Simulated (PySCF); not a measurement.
**Solver options tried on CaBi (quartet)**

The same problem is solved with other solver options, one edit a run.

Program: PySCF 2.14.0. Level of theory: method and basis as typed in the scripts. These are calculated values, not measurements.

2 further runs of the same task are left out: 1 for a known fault of the program, 1 that didn't finish.

### 1 Where the work starts

CaBi (quartet): 2 atoms, charge 0, spin multiplicity 4.

Bond lengths: Ca1–Bi2 2.897 Å.

### 2 Base script

The input, input.py:

```python
from pyscf import gto, scf

mol = gto.M(
    atom='Ca 0 0 0; Bi 0 0 2.897',
    basis='def2-svpd',
    ecp={'Bi': 'def2-svpd'},
    charge=0,
    spin=3,
    verbose=4,
)
mf = scf.UHF(mol)
mf.kernel()
mf.dip_moment()
print('orbital energies (hartree):', [e[max(0, n-3):n+3].round(4) for e, n in zip(mf.mo_energy, mol.nelec)])
```

Run with:

```console
OMP_NUM_THREADS=1 python input.py
```

Its log is not repeated here.

In short: E(SCF) = -890.253818 Eh, 14 cycles, ⟨S²⟩ = 3.762, μ = 2.81 D.

The bond length is a typed value, not an optimised one. The quartet is typed in the script; nothing here shows that it is the ground state.

### 3 Second-order solver on

Variant 1 changes second-order solver: off → on.

Edit input.py of step 2 so:

```diff
@@ -11,2 +11,3 @@
 mf = scf.UHF(mol)
+mf = mf.newton()
 mf.kernel()
```

Run with:

```console
OMP_NUM_THREADS=1 python input.py
```

Output:

```text
PySCF version 2.14.0

[INPUT] verbose = 4
[INPUT] num. atoms = 2
[INPUT] num. electrons = 43
[INPUT] charge = 0
[INPUT] spin (= nelec alpha-beta = 2S) = 3
[INPUT] symmetry False subgroup None
[INPUT] Mole.unit = angstrom
[INPUT] Symbol           X                Y                Z      unit          X                Y                Z       unit  Magmom
[INPUT]  1 Ca     0.000000000000   0.000000000000   0.000000000000 AA    0.000000000000   0.000000000000   0.000000000000 Bohr   0.0
[INPUT]  2 Bi     0.000000000000   0.000000000000   2.897000000000 AA    0.000000000000   0.000000000000   5.474536582865 Bohr   0.0

nuclear repulsion = 84.0253769496721
number of shells = 23
number of NR pGTOs = 131
number of NR cGTOs = 59
basis = def2-svpd
ecp = {'Bi': 'def2-svpd'}

******** <class 'pyscf.soscf.newton_ah.SecondOrderUHF'> ********
method = SecondOrderUHF
initial guess = minao
damping factor = 0
level_shift factor = 0
DIIS = <class 'pyscf.scf.diis.CDIIS'>
diis_start_cycle = 1
diis_space = 8
diis_damp = 0
SCF conv_tol = 1e-09
SCF conv_tol_grad = None
SCF max_cycles = 50
direct_scf = True
direct_scf_tol = 1e-13
number electrons alpha = 23  beta = 20
******** <class 'pyscf.scf.uhf.UHF'> Newton solver flags ********
SCF tol = 1e-09
conv_tol_grad = None
max. SCF cycles = 50
direct_scf = True
direct_scf_tol = 1e-13
max_cycle_inner = 12
max_stepsize = 0.05
ah_start_tol = 1e+09
ah_level_shift = 0
ah_conv_tol = 1e-12
ah_lindep = 1e-14
ah_start_cycle = 1
ah_max_cycle = 40
ah_grad_trust_region = 2.5
kf_interval = 4
kf_trust_region = 5
canonicalization = True
Set conv_tol_grad to 3.16228e-05
[... the frontier-level lines of each cycle are left out ...]

Initial guess E= -889.585100748564  |g|= 1.06646
macro= 0  E= -890.209300032441  delta_E= -0.624199  |g|= 0.471844  3 KF 16 JK
macro= 1  E= -890.25309590326  delta_E= -0.0437959  |g|= 0.033683  4 KF 22 JK
macro= 2  E= -890.253818472581  delta_E= -0.000722569  |g|= 1.44991e-05  4 KF 16 JK
macro= 3  E= -890.253818472577  delta_E= 3.63798e-12  |g|= 4.22185e-06  1 KF 2 JK
Canonicalize SCF orbitals
macro X = 4  E=-890.253818472577  |g|= 4.22185e-06  total 13 KF 61 JK
converged SCF energy = -890.253818472577  <S^2> = 3.7615889  2S+1 = 4.0057903
Dipole moment(X, Y, Z, Debye):  0.00000, -0.00000, -2.81128
orbital energies (hartree): [array([-0.2929, -0.2929, -0.2027,  0.0126,  0.0126,  0.0297]), array([-1.2633, -0.603 , -0.2452,  0.0034,  0.0116,  0.0116])]
```

Wall time 1.8 s (1 thread of Arm Neoverse V2, shared host); peak memory 0.13 GiB.

Result: E(SCF) = -890.253818 Eh (no change), 4 macro-iterations, ⟨S²⟩ = 3.762, μ = 2.81 D.

### 4 Damping 0.8

Variant 2 changes damping: none → 0.8.

Edit input.py of step 2 so:

```diff
@@ -11,2 +11,4 @@
 mf = scf.UHF(mol)
+mf.damp = 0.8
+mf.diis_start_cycle = 8
 mf.kernel()
```

Run with:

```console
OMP_NUM_THREADS=1 python input.py
```

Output:

```text
PySCF version 2.14.0

[INPUT] verbose = 4
[INPUT] num. atoms = 2
[INPUT] num. electrons = 43
[INPUT] charge = 0
[INPUT] spin (= nelec alpha-beta = 2S) = 3
[INPUT] symmetry False subgroup None
[INPUT] Mole.unit = angstrom
[INPUT] Symbol           X                Y                Z      unit          X                Y                Z       unit  Magmom
[INPUT]  1 Ca     0.000000000000   0.000000000000   0.000000000000 AA    0.000000000000   0.000000000000   0.000000000000 Bohr   0.0
[INPUT]  2 Bi     0.000000000000   0.000000000000   2.897000000000 AA    0.000000000000   0.000000000000   5.474536582865 Bohr   0.0

nuclear repulsion = 84.0253769496721
number of shells = 23
number of NR pGTOs = 131
number of NR cGTOs = 59
basis = def2-svpd
ecp = {'Bi': 'def2-svpd'}

******** <class 'pyscf.scf.uhf.UHF'> ********
method = UHF
initial guess = minao
damping factor = 0.8
level_shift factor = 0
DIIS = <class 'pyscf.scf.diis.CDIIS'>
diis_start_cycle = 8
diis_space = 8
diis_damp = 0
SCF conv_tol = 1e-09
SCF conv_tol_grad = None
SCF max_cycles = 50
direct_scf = True
direct_scf_tol = 1e-13
number electrons alpha = 23  beta = 20
Set gradient conv threshold to 3.16228e-05
init E= -863.052581083307
[... the frontier-level lines of each cycle are left out ...]

cycle= 1 E= -889.585100748564  delta_E= -26.5  |g|= 1.07  |ddm|= 9.18

cycle= 2 E= -889.838487695549  delta_E= -0.253  |g|= 0.854  |ddm|= 1.12

cycle= 3 E= -890.002444517852  delta_E= -0.164  |g|= 0.675  |ddm|=  0.7
cycle= 4 E= -890.104799449078  delta_E= -0.102  |g|= 0.528  |ddm|= 0.481
cycle= 5 E= -890.166404751514  delta_E= -0.0616  |g|= 0.409  |ddm|= 0.345
cycle= 6 E= -890.202440972566  delta_E= -0.036  |g|= 0.317  |ddm|= 0.252
cycle= 7 E= -890.223153109482  delta_E= -0.0207  |g|= 0.245  |ddm|= 0.186
cycle= 8 E= -890.248690229301  delta_E= -0.0255  |g|= 0.0848  |ddm|= 0.665
cycle= 9 E= -890.252238109581  delta_E= -0.00355  |g|= 0.0295  |ddm|= 0.261
cycle= 10 E= -890.252994512931  delta_E= -0.000756  |g|= 0.00814  |ddm|= 0.0696
cycle= 11 E= -890.253620386782  delta_E= -0.000626  |g|= 0.00406  |ddm|= 0.0879
cycle= 12 E= -890.253805124651  delta_E= -0.000185  |g|= 0.00128  |ddm|= 0.0589
cycle= 13 E= -890.253817938977  delta_E= -1.28e-05  |g|= 0.000366  |ddm|= 0.0183
cycle= 14 E= -890.253818407526  delta_E= -4.69e-07  |g|= 0.000115  |ddm|= 0.00302
cycle= 15 E= -890.253818458783  delta_E= -5.13e-08  |g|= 4.21e-05  |ddm|= 0.00108
cycle= 16 E= -890.253818468964  delta_E= -1.02e-08  |g|= 2e-05  |ddm|= 0.000363
cycle= 17 E= -890.253818472112  delta_E= -3.15e-09  |g|= 7.82e-06  |ddm|= 0.000242
cycle= 18 E= -890.253818472529  delta_E= -4.17e-10  |g|= 3.23e-06  |ddm|= 9.25e-05
Extra cycle  E= -890.253818472566  delta_E= -3.64e-11  |g|= 2.05e-06  |ddm|= 1.86e-05
converged SCF energy = -890.253818472566  <S^2> = 3.76159  2S+1 = 4.0057908
Dipole moment(X, Y, Z, Debye):  0.00000, -0.00000, -2.81118
orbital energies (hartree): [array([-0.2929, -0.2929, -0.2027,  0.0126,  0.0126,  0.0297]), array([-1.2633, -0.603 , -0.2452,  0.0034,  0.0116,  0.0116])]
```

Wall time 1.2 s (1 thread of Arm Neoverse V2, shared host).

This run: E(SCF) = -890.253818 Eh (no change), 18 cycles, ⟨S²⟩ = 3.762, μ = 2.81 D.

The script also starts DIIS later, which adds to the count of cycles.

### 5 Point-group symmetry on

Variant 3 changes point-group symmetry: off → on.

Edit input.py of step 2 so:

```diff
@@ -8,2 +8,3 @@
     spin=3,
+    symmetry=True,
     verbose=4,
```

Run with:

```console
OMP_NUM_THREADS=1 python input.py
```

Output:

```text
[lines on the frontier levels of each cycle are left out]
PySCF version 2.14.0

[INPUT] verbose = 4
[INPUT] num. atoms = 2
[INPUT] num. electrons = 43
[INPUT] charge = 0
[INPUT] spin (= nelec alpha-beta = 2S) = 3
[INPUT] symmetry True subgroup None
[INPUT] Mole.unit = angstrom
[INPUT] Symbol           X                Y                Z      unit          X                Y                Z       unit  Magmom
[INPUT]  1 Ca     0.000000000000   0.000000000000   0.000000000000 AA    0.000000000000   0.000000000000   0.000000000000 Bohr   0.0
[INPUT]  2 Bi     0.000000000000   0.000000000000   2.897000000000 AA    0.000000000000   0.000000000000   5.474536582865 Bohr   0.0

nuclear repulsion = 84.0253769496721
point group symmetry = Coov
symmetry origin: [0.         0.         4.41151977]
symmetry axis x: [1. 0. 0.]
symmetry axis y: [0. 1. 0.]
symmetry axis z: [0. 0. 1.]
num. orbitals of irrep A1 = 23
num. orbitals of irrep E1x = 13
num. orbitals of irrep E1y = 13
num. orbitals of irrep E2x = 5
num. orbitals of irrep E2y = 5
number of shells = 23
number of NR pGTOs = 131
number of NR cGTOs = 59
basis = def2-svpd
ecp = {'Bi': 'def2-svpd'}

******** <class 'pyscf.scf.uhf_symm.SymAdaptedUHF'> ********
method = SymAdaptedUHF
initial guess = minao
damping factor = 0
level_shift factor = 0
DIIS = <class 'pyscf.scf.diis.CDIIS'>
diis_start_cycle = 1
diis_space = 8
diis_damp = 0
SCF conv_tol = 1e-09
SCF conv_tol_grad = None
SCF max_cycles = 50
direct_scf = True
direct_scf_tol = 1e-13
number electrons alpha = 23  beta = 20
Freeze 0 electrons in irreps []
    43 free electrons in irreps A1 E1x E1y E2x E2y
Set gradient conv threshold to 3.16228e-05
init E= -863.052581083307

cycle= 1 E= -889.585100748563  delta_E= -26.5  |g|= 1.07  |ddm|= 9.18
cycle= 2 E= -890.019648825593  delta_E= -0.435  |g|= 0.586  |ddm|= 3.97
cycle= 3 E= -890.236500098219  delta_E= -0.217  |g|= 0.0783  |ddm|=  1.3
cycle= 4 E= -890.247336481737  delta_E= -0.0108  |g|= 0.0268  |ddm|= 0.341
cycle= 5 E= -890.251095903625  delta_E= -0.00376  |g|= 0.015  |ddm|= 0.197
cycle= 6 E= -890.252898211823  delta_E= -0.0018  |g|= 0.00863  |ddm|= 0.133
cycle= 7 E= -890.25362622516  delta_E= -0.000728  |g|= 0.00416  |ddm|= 0.103
cycle= 8 E= -890.253802153446  delta_E= -0.000176  |g|= 0.00156  |ddm|= 0.0611
cycle= 9 E= -890.253817741554  delta_E= -1.56e-05  |g|= 0.000381  |ddm|= 0.0181
cycle= 10 E= -890.253818392526  delta_E= -6.51e-07  |g|= 0.000126  |ddm|= 0.00417
cycle= 11 E= -890.253818463625  delta_E= -7.11e-08  |g|= 4.13e-05  |ddm|= 0.00138
cycle= 12 E= -890.253818470783  delta_E= -7.16e-09  |g|= 1.71e-05  |ddm|= 0.000394
cycle= 13 E= -890.253818472119  delta_E= -1.34e-09  |g|= 7.51e-06  |ddm|= 0.000177
cycle= 14 E= -890.253818472419  delta_E= -3.01e-10  |g|= 4.55e-06  |ddm|= 4.97e-05
Extra cycle  E= -890.253818472502  delta_E= -8.3e-11  |g|= 3.12e-06  |ddm|= 2.03e-05
converged SCF energy = -890.253818472502  <S^2> = 3.7615906  2S+1 = 4.0057911
Dipole moment(X, Y, Z, Debye):  0.00000,  0.00000, -2.81104
orbital energies (hartree): [array([-0.2929, -0.2929, -0.2027,  0.0126,  0.0126,  0.0297]), array([-1.2633, -0.603 , -0.2452,  0.0034,  0.0116,  0.0116])]
```

Run time: 1.1 s. Hardware: 1 thread of Arm Neoverse V2, shared host.

This run: E(SCF) = -890.253818 Eh (no change), 14 cycles, ⟨S²⟩ = 3.762, μ = 2.81 D.

(Part 1 of 2 ends here.)
